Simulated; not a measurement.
# CH10OSi2: the cost of one run

The runs use an electronic-structure code, Gaussian basis; PBE0-D4, def2-SVP first, then def2-TZVP.

152 further runs of the same task are left out: 152 set aside as unsound or not needed. Runs told in other sessions of the task aren't counted.

### 1 The starting structure

The guess: 14 atoms, charge 0, spin multiplicity 1.

Atoms are counted from 1 here; the program's logs count them from 0.

Bond lengths: Si1–O2 1.879 Å, Si1–H3 1.475 Å, Si1–H4 1.490 Å, Si1–C5 1.899 Å, O2–H6 1.130 Å, O2–H8 0.980 Å, C5–H9 1.084 Å, C5–H10 1.086 Å, C5–H11 1.084 Å, Si7–H12 1.482 Å, Si7–H13 1.473 Å, Si7–H14 1.466 Å. Angles: O2–Si1–H3 141.9°, O2–Si1–H4 86.4°, O2–Si1–C5 104.6°, H3–Si1–H4 97.2°, H3–Si1–C5 111.2°, H4–Si1–C5 103.8°, Si1–O2–H6 89.6°, Si1–O2–H8 131.5°, H6–O2–H8 134.6°, Si1–C5–H9 110.2°, Si1–C5–H10 112.1°, Si1–C5–H11 111.9°, H9–C5–H10 107.5°, H9–C5–H11 107.3°, H10–C5–H11 107.6°, H12–Si7–H13 103.6°, H12–Si7–H14 102.6°, H13–Si7–H14 105.1°.

As a file:

```mol
CH10OSi2
  3D, bonds by distance, orders not assigned

 14 12  0  0  0  0  0  0  0  0999 V2000
   -0.8014   -0.2425    0.5873 Si  0  0
   -0.0696   -1.7564   -0.2518 O   0  0
   -1.9101    0.7238    0.4757 H   0  0
   -1.4790   -1.1966    1.5096 H   0  0
    0.6211    0.4631    1.6288 C   0  0
    0.3318   -1.0961   -1.0766 H   0  0
    0.0337    0.7088   -1.7623 Si  0  0
    0.1655   -2.6423    0.0958 H   0  0
    0.2911    0.6348    2.6468 H   0  0
    1.4700   -0.2128    1.6712 H   0  0
    0.9749    1.4111    1.2399 H   0  0
    1.3537    0.5916   -2.4261 H   0  0
   -0.9244    0.4682   -2.8543 H   0  0
   -0.0573    2.1452   -1.4840 H   0  0
  1  2  8  0
  1  3  8  0
  1  4  8  0
  1  5  8  0
  2  6  8  0
  2  8  8  0
  5  9  8  0
  5 10  8  0
  5 11  8  0
  7 12  8  0
  7 13  8  0
  7 14  8  0
M  END
```

Distances that are to change: Si1–Si7 2.67 Å, O2–H6 1.13 Å, Si1–O2 1.88 Å, H6–Si7 1.95 Å.

### 2 Constrained relaxation of the guess

File hold/in.yaml:

```yaml
crystal:
  periodic: [false, false, false]
  atoms:
    - {symbol: Si, position_ang: [-0.801400, -0.242500, 0.587300]}
    - {symbol: O, position_ang: [-0.069600, -1.756400, -0.251800]}
    - {symbol: H, position_ang: [-1.910100, 0.723800, 0.475700]}
    - {symbol: H, position_ang: [-1.479000, -1.196600, 1.509600]}
    - {symbol: C, position_ang: [0.621100, 0.463100, 1.628800]}
    - {symbol: H, position_ang: [0.331800, -1.096100, -1.076600]}
    - {symbol: Si, position_ang: [0.033700, 0.708800, -1.762300]}
    - {symbol: H, position_ang: [0.165500, -2.642300, 0.095800]}
    - {symbol: H, position_ang: [0.291100, 0.634800, 2.646800]}
    - {symbol: H, position_ang: [1.470000, -0.212800, 1.671200]}
    - {symbol: H, position_ang: [0.974900, 1.411100, 1.239900]}
    - {symbol: H, position_ang: [1.353700, 0.591600, -2.426100]}
    - {symbol: H, position_ang: [-0.924400, 0.468200, -2.854300]}
    - {symbol: H, position_ang: [-0.057300, 2.145200, -1.484000]}
basis:
  gaussian: {orbitals: def2-SVP}
hamiltonian: {xc: pbe0, dispersion: d4}
relax: {f_tol: 0.04, max_steps: 150, escape_saddle: false, constraints: [{distance: [0, 6]}, {distance: [1, 5]}, {distance: [0, 1]}, {distance: [5, 6]}]}
```

Launch:

```console
$ dft run in.yaml --threads 8 --pin off --events-out ev --progress --plain --max-ram 19148MiB
```

**Question.** How long does this run take on 8 threads of Intel Xeon Platinum 8259CL at 2.50GHz, shared host?

About 11 s.
